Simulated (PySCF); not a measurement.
# C4H12Ge: runs on many settings

Aim: see how C4H12Ge (`CC[C@H](C)[GeH3]`) answers to the choice of functional, basis, grid and SCF options, and what happens with inputs that are wrong on purpose.

The runs use PySCF 2.14.0, with density-fitted response routines of our own; the level of theory stands in each step. All values are computed, except where a source is named. Atoms count from 0, in the outputs and in this text.

## Step 1: Starting geometry

17 atoms, charge 0, multiplicity 1; geometry from: GFN2-xTB.

Bonds of the start (Å): C0–C1 1.52, C1–C2 1.53, C2–C3 1.53, C2–Ge4 1.99, C0–H5 1.09, C0–H6 1.09, C0–H7 1.09, C1–H8 1.09, C1–H9 1.09, C2–H10 1.10, C3–H11 1.09, C3–H12 1.09, C3–H13 1.09, Ge4–H14 1.50, Ge4–H15 1.50, Ge4–H16 1.50.

## Step 2: TDDFT and polarisability: BLYP/6-31G

The job: settings as JSON, then the geometry in Å.

```
{"job": {"kind": "uv", "xc": "BLYP", "basis": "6-31G", "nstates": 6, "ntriplets": 5, "tda": false, "grid": 0, "scf": {"max_cycle": 78}}, "charge": 0, "multiplicity": 1}
C     -1.301886     1.615779    -0.002210
C     -1.099032     0.155220     0.372100
C      0.051799    -0.491995    -0.393988
C      0.186205    -1.963193    -0.013588
Ge     1.785014     0.442246    -0.089159
H     -2.171699     2.025605     0.506496
H     -1.449312     1.718320    -1.075877
H     -0.429922     2.204709     0.283325
H     -0.900571     0.080927     1.444906
H     -2.019397    -0.402077     0.170696
H     -0.174129    -0.432806    -1.464183
H      0.424166    -2.063052     1.045039
H     -0.743406    -2.498799    -0.205408
H      0.980143    -2.440177    -0.586899
H      1.916315     1.741311    -0.823976
H      2.008867     0.731842     1.363479
H      2.929845    -0.411830    -0.540664
```

Method: TDDFT BLYP/6-31G, vertical, gas phase, core orbitals frozen in the response.

Launch:

```console
OMP_NUM_THREADS=1 python probes_run.py task.json out
```

This one command runs all jobs of the session in turn.

The program printed:

```text
final grid: 14232 points
cycle   1  E = -2236.1016318499  dE = -4.452e-01  |g| = 6.171e-01  |ddm| = 3.482e+00
cycle   2  E = -2235.9234279194  dE =  1.782e-01  |g| = 9.943e-01  |ddm| = 1.883e+00
cycle   3  E = -2236.2074313597  dE = -2.840e-01  |g| = 9.016e-02  |ddm| = 1.318e+00
cycle   4  E = -2236.2096261069  dE = -2.195e-03  |g| = 3.837e-02  |ddm| = 1.603e-01
cycle   5  E = -2236.2100038708  dE = -3.778e-04  |g| = 4.738e-03  |ddm| = 3.828e-02
cycle   6  E = -2236.2100123355  dE = -8.465e-06  |g| = 1.641e-03  |ddm| = 1.004e-02
cycle   7  E = -2236.2100129258  dE = -5.903e-07  |g| = 3.697e-04  |ddm| = 1.952e-03
cycle   8  E = -2236.2100129630  dE = -3.719e-08  |g| = 9.349e-05  |ddm| = 5.361e-04
cycle   9  E = -2236.2100129649  dE = -1.896e-09  |g| = 2.428e-05  |ddm| = 1.153e-04
cycle  10  E = -2236.2100129650  dE = -9.004e-11  |g| = 3.989e-06  |ddm| = 2.932e-05
converged SCF energy = -2236.2100129650

Static polarisability (au): isotropic 67.637, principal 58.797 68.451 75.664

Singlet excitations
state   eV       nm        f      main configurations
  1   7.6454    162.2   0.15872   H->L 0.88
  2   8.0300    154.4   0.02721   H->L+1 0.90
  3   8.2200    150.8   0.01384   H-1->L 0.64, H->L+2 0.24
  4   8.2760    149.8   0.00671   H->L+2 0.38, H-1->L 0.30, H->L+3 0.15
  5   8.3930    147.7   0.00851   H-2->L 0.80, H->L+2 0.14
  6   8.4475    146.8   0.19388   H->L+3 0.71, H->L+2 0.12

Triplet excitations (Tamm-Dancoff, eV): 6.8108 7.7834 7.9486 8.0022 8.0927
```

It took 13 s on 1 thread, shared host.

The run ended normally, but its values are not to be used for the molecule: grid level 0 is too coarse.

## Step 3: Indirect couplings: BLYP/cc-pVDZ

The job, as its differences from that of step 2:

```diff
@@ -1,2 +1,2 @@
-{"job": {"kind": "uv", "xc": "BLYP", "basis": "6-31G", "nstates": 6, "ntriplets": 5, "tda": false, "grid": 0, "scf": {"max_cycle": 78}}, "charge": 0, "multiplicity": 1}
+{"job": {"kind": "j", "xc": "BLYP", "basis": "cc-pVDZ", "scf": {"level_shift": 0.2}}, "charge": 0, "multiplicity": 1}
 C     -1.301886     1.615779    -0.002210
```

With the program's defaults for keys left out, this is: BLYP/cc-pVDZ indirect spin-spin coupling, non-relativistic, gas phase.

The program printed:

```text
final grid: 122336 points
cycle   1  E = -2236.4860353229  dE = -4.862e-01  |g| = 3.891e-01  |ddm| = 7.395e+00
cycle   2  E = -2236.4956405516  dE = -9.605e-03  |g| = 3.618e-01  |ddm| = 1.632e+00
cycle   3  E = -2236.5275496552  dE = -3.191e-02  |g| = 7.126e-02  |ddm| = 5.758e-01
cycle   4  E = -2236.5289191929  dE = -1.370e-03  |g| = 2.013e-02  |ddm| = 1.607e-01
cycle   5  E = -2236.5290342026  dE = -1.150e-04  |g| = 2.940e-03  |ddm| = 3.858e-02
cycle   6  E = -2236.5290368001  dE = -2.597e-06  |g| = 1.448e-03  |ddm| = 1.488e-02
cycle   7  E = -2236.5290373194  dE = -5.194e-07  |g| = 4.275e-04  |ddm| = 3.006e-03
cycle   8  E = -2236.5290373694  dE = -4.996e-08  |g| = 1.131e-04  |ddm| = 8.600e-04
cycle   9  E = -2236.5290373729  dE = -3.527e-09  |g| = 3.976e-05  |ddm| = 2.901e-04
cycle  10  E = -2236.5290373734  dE = -4.757e-10  |g| = 7.151e-06  |ddm| = 9.643e-05
level shift removed, Fock matrix diagonalised once more
converged SCF energy = -2236.5290373734

Indirect spin-spin couplings (Hz)
  i      j    bonds     total        FC       PSO       DSO        SD
  0 C    1 C    1     48.269    48.285    -0.229     0.213         -
  0 C    2 C    2      0.638     0.773    -0.198     0.062         -
  0 C    3 C    3      6.367     6.419     0.005    -0.057         -
  0 C    5 H    1    131.787   130.151     0.927     0.709         -
  0 C    6 H    1    133.821   132.181     0.866     0.774         -
  0 C    7 H    1    133.052   131.335     0.868     0.849         -
  0 C    8 H    2     -1.415    -1.483     0.150    -0.082         -
  0 C    9 H    2     -1.298    -1.317     0.142    -0.124         -
  0 C   10 H    3      1.910     1.769     0.001     0.141         -
  0 C   11 H    4     -0.243    -0.193     0.163    -0.214         -
  0 C   12 H    4     -0.273    -0.236     0.156    -0.193         -
  0 C   13 H    4      1.077     1.177     0.211    -0.311         -
  0 C   14 H    4      1.032     0.895    -0.058     0.195         -
  0 C   16 H    4      1.396     1.962     0.111    -0.677         -
  1 C    2 C    1     48.944    49.302    -0.667     0.309         -
  1 C    3 C    2      0.043     0.194    -0.193     0.043         -
  1 C    5 H    2     -0.732    -0.785     0.168    -0.115         -
  1 C    6 H    2     -1.435    -1.544     0.177    -0.067         -
  1 C    7 H    2     -1.310    -1.458     0.155    -0.006         -
  1 C    8 H    1    136.834   135.144     0.612     1.078         -
  1 C    9 H    1    138.840   137.192     0.635     1.013         -
  1 C   10 H    2     -1.436    -1.594     0.048     0.111         -
  1 C   11 H    3      1.801     1.687    -0.021     0.135         -
  1 C   12 H    3      2.578     2.470    -0.021     0.129         -
  1 C   13 H    3      8.893     9.000     0.253    -0.359         -
  1 C   14 H    3     -0.390    -0.172     0.037    -0.254         -
  1 C   15 H    3      1.127     1.131    -0.026     0.022         -
  1 C   16 H    3      2.771     3.375     0.121    -0.726         -
  2 C    3 C    1     46.854    46.966    -0.392     0.280         -
  2 C    5 H    3      9.597     9.648     0.241    -0.292         -
  2 C    6 H    3      2.743     2.537    -0.039     0.246         -
  2 C    7 H    3      1.750     1.585    -0.020     0.185         -
  2 C    8 H    2     -0.978    -1.208     0.037     0.193         -
  2 C    9 H    2     -0.120    -0.355     0.112     0.123         -
  2 C   10 H    1    141.024   138.874     0.691     1.459         -
  2 C   11 H    2     -1.286    -1.542     0.124     0.132         -
  2 C   12 H    2     -0.476    -0.746     0.214     0.056         -
  2 C   13 H    2     -0.543    -0.770     0.114     0.113         -
  2 C   14 H    2      3.870     4.512    -0.012    -0.630         -
  2 C   15 H    2      3.410     3.958     0.018    -0.567         -
  2 C   16 H    2      4.228     4.770    -0.000    -0.541         -
  3 C    5 H    4      0.675     0.730     0.211    -0.267         -
  3 C    6 H    4     -0.264    -0.223     0.158    -0.199         -
  3 C    7 H    4     -0.340    -0.249     0.167    -0.258         -
  3 C    8 H    3      1.937     1.822    -0.017     0.131         -
  3 C    9 H    3      2.727     2.622    -0.015     0.120         -
  3 C   10 H    2     -1.768    -1.896     0.095     0.032         -
  3 C   11 H    1    134.190   132.487     0.842     0.861         -
  3 C   12 H    1    134.957   133.322     0.844     0.791         -
  3 C   13 H    1    132.278   130.569     0.874     0.835         -
  3 C   14 H    3      4.726     5.386     0.121    -0.781         -
  3 C   15 H    3     -0.335    -0.143     0.035    -0.227         -
  3 C   16 H    3      1.775     1.729    -0.006     0.052         -
  5 H    6 H    2     -9.383    -9.057     2.113    -2.439         -
  5 H    7 H    2     -9.497    -9.350     2.063    -2.211         -
  5 H    8 H    3      1.913     1.791     0.423    -0.300         -
  5 H    9 H    3      2.616     2.517     0.297    -0.197         -
  5 H   10 H    4     -0.440    -0.239     1.000    -1.200         -
  5 H   11 H    5     -0.255    -0.071     0.657    -0.840         -
  5 H   12 H    5     -0.229    -0.077     0.610    -0.761         -
  5 H   13 H    5     -0.271     0.116     0.909    -1.296         -
  5 H   14 H    5      0.490     0.513     0.591    -0.613         -
  5 H   16 H    5     -1.486     0.054     0.678    -2.217         -
  6 H    7 H    2     -8.928    -8.923     1.996    -2.001         -
  6 H    8 H    3     10.023    10.705     1.884    -2.566         -
  6 H    9 H    3      2.034     1.954     0.473    -0.392         -
  6 H   10 H    4      0.800    -0.128    -1.005     1.934         -
  6 H   11 H    5     -0.247     0.079     0.838    -1.164         -
  6 H   13 H    5     -0.341    -0.080     0.637    -0.898         -
  6 H   14 H    5      0.873     0.101    -0.244     1.015         -
  6 H   15 H    5     -0.726     0.143     0.532    -1.401         -
  6 H   16 H    5     -1.705    -0.030     0.392    -2.067         -
  7 H    8 H    3      3.243     2.800     0.261     0.182         -
  7 H    9 H    3      9.829    10.483     1.863    -2.518         -
  7 H   11 H    5     -0.208     0.052     0.457    -0.718         -
  7 H   12 H    5     -0.200     0.112     0.839    -1.151         -
  7 H   13 H    5     -0.653    -0.079     0.716    -1.290         -
  7 H   14 H    5      1.911     0.315    -1.050     2.646         -
  7 H   15 H    5      0.702     0.123    -0.656     1.236         -
  7 H   16 H    5     -2.971     0.072     0.257    -3.299         -
  8 H    9 H    2     -9.343    -9.316     1.617    -1.644         -
  8 H   10 H    3      8.278     8.873     1.758    -2.353         -
  8 H   11 H    4      0.707    -0.110    -0.957     1.774         -
  8 H   13 H    4     -0.392    -0.079     1.054    -1.368         -
  8 H   14 H    4     -1.220     0.060     0.402    -1.682         -
  8 H   15 H    4      1.255     0.180    -0.652     1.727         -
  8 H   16 H    4     -1.947     0.130     0.445    -2.521         -
  9 H   10 H    3      2.756     2.316     0.217     0.223         -
  9 H   12 H    4      0.480    -0.155    -1.036     1.671         -
  9 H   13 H    4     -0.389    -0.111     1.023    -1.301         -
  9 H   14 H    4     -0.363     0.499     0.787    -1.649         -
  9 H   15 H    4     -0.794    -0.225     0.776    -1.345         -
  9 H   16 H    4      0.629     1.995     0.772    -2.139         -
 10 H   11 H    3      9.943    10.523     1.818    -2.397         -
 10 H   12 H    3      2.977     2.597     0.321     0.059         -
 10 H   13 H    3      2.528     2.008     0.291     0.230         -
 10 H   14 H    3      0.351     0.796    -0.045    -0.399         -
 10 H   15 H    3      2.401     5.524     0.873    -3.996         -
 10 H   16 H    3     -1.406    -0.342     0.233    -1.297         -
 11 H   12 H    2     -9.219    -9.099     2.011    -2.132         -
 11 H   13 H    2     -9.289    -9.341     2.033    -1.981         -
 11 H   14 H    4     -2.324     0.328     0.575    -3.227         -
 11 H   15 H    4      0.563     0.104    -0.397     0.857         -
 12 H   13 H    2     -9.351    -9.201     2.060    -2.210         -
 12 H   14 H    4      2.672     4.138     0.773    -2.238         -
 12 H   15 H    4     -0.866    -0.071     0.765    -1.561         -
 12 H   16 H    4     -0.524    -0.075     0.773    -1.221         -
 13 H   14 H    4     -1.631     0.604     0.405    -2.640         -
 13 H   15 H    4     -1.194     0.024     0.358    -1.576         -
 13 H   16 H    4      1.443     0.143    -0.687     1.988         -
 14 H   15 H    2      0.925     4.677     0.509    -4.261         -
 14 H   16 H    2      1.220     4.821     0.519    -4.121         -
 15 H   16 H    2      0.522     4.208     0.517    -4.204         -
```

Wall time 27 s (1 thread, shared host).

The basis is not made for couplings: without tight functions at the nuclei these values are rough.

A choice of the couplings up to four bonds, sorted by the number of bonds, with means over like pairs; isotopes 13C, 1H:

```csv
pair,bonds,J (Hz),Fermi contact (Hz),dihedral (°)
C2–H10,1,141.0,138.9,–
C1–H9,1,138.8,137.2,–
C1–H8,1,136.8,135.1,–
C3–H11,1,133.8,132.1,–
C0–H5,1,132.9,131.2,–
C1–C2,1,48.9,49.3,–
C0–C1,1,48.3,48.3,–
C2–C3,1,46.9,47.0,–
H8–H9,2,-9.3,-9.3,–
H11–H12,2,-9.3,-9.2,–
H5–H6,2,-9.3,-9.1,–
C2–H14,2,3.8,4.4,–
C3–H10,2,-1.8,-1.9,–
C1–H10,2,-1.4,-1.6,–
C0–H8,2,-1.4,-1.5,–
C0–H9,2,-1.3,-1.3,–
C1–H5,2,-1.2,-1.3,–
H8–H10,3,8.3,8.9,179
C0–C3,3,6.4,6.4,-178
H10–H11,3,5.1,5.0,–
H5–H8,3,5.1,5.1,–
H5–H9,3,4.8,5.0,–
C2–H5,3,4.7,4.6,–
C1–H11,3,4.4,4.4,–
H9–H10,3,2.8,2.3,62
C3–H9,3,2.7,2.6,-57
```

The spin-dipole term was not solved, so all couplings lack that part.

The response was solved for the nuclei of C, H alone, so couplings that need other nuclei can be missing.

Quadrupole couplings from the field gradients of the same density:

| atom | isotope | eQq/h (MHz) | η |
| --- | --- | --- | --- |
| Ge4 | 73Ge | -4.826 | 0.23 |

(Continued in part 2 of 2.)
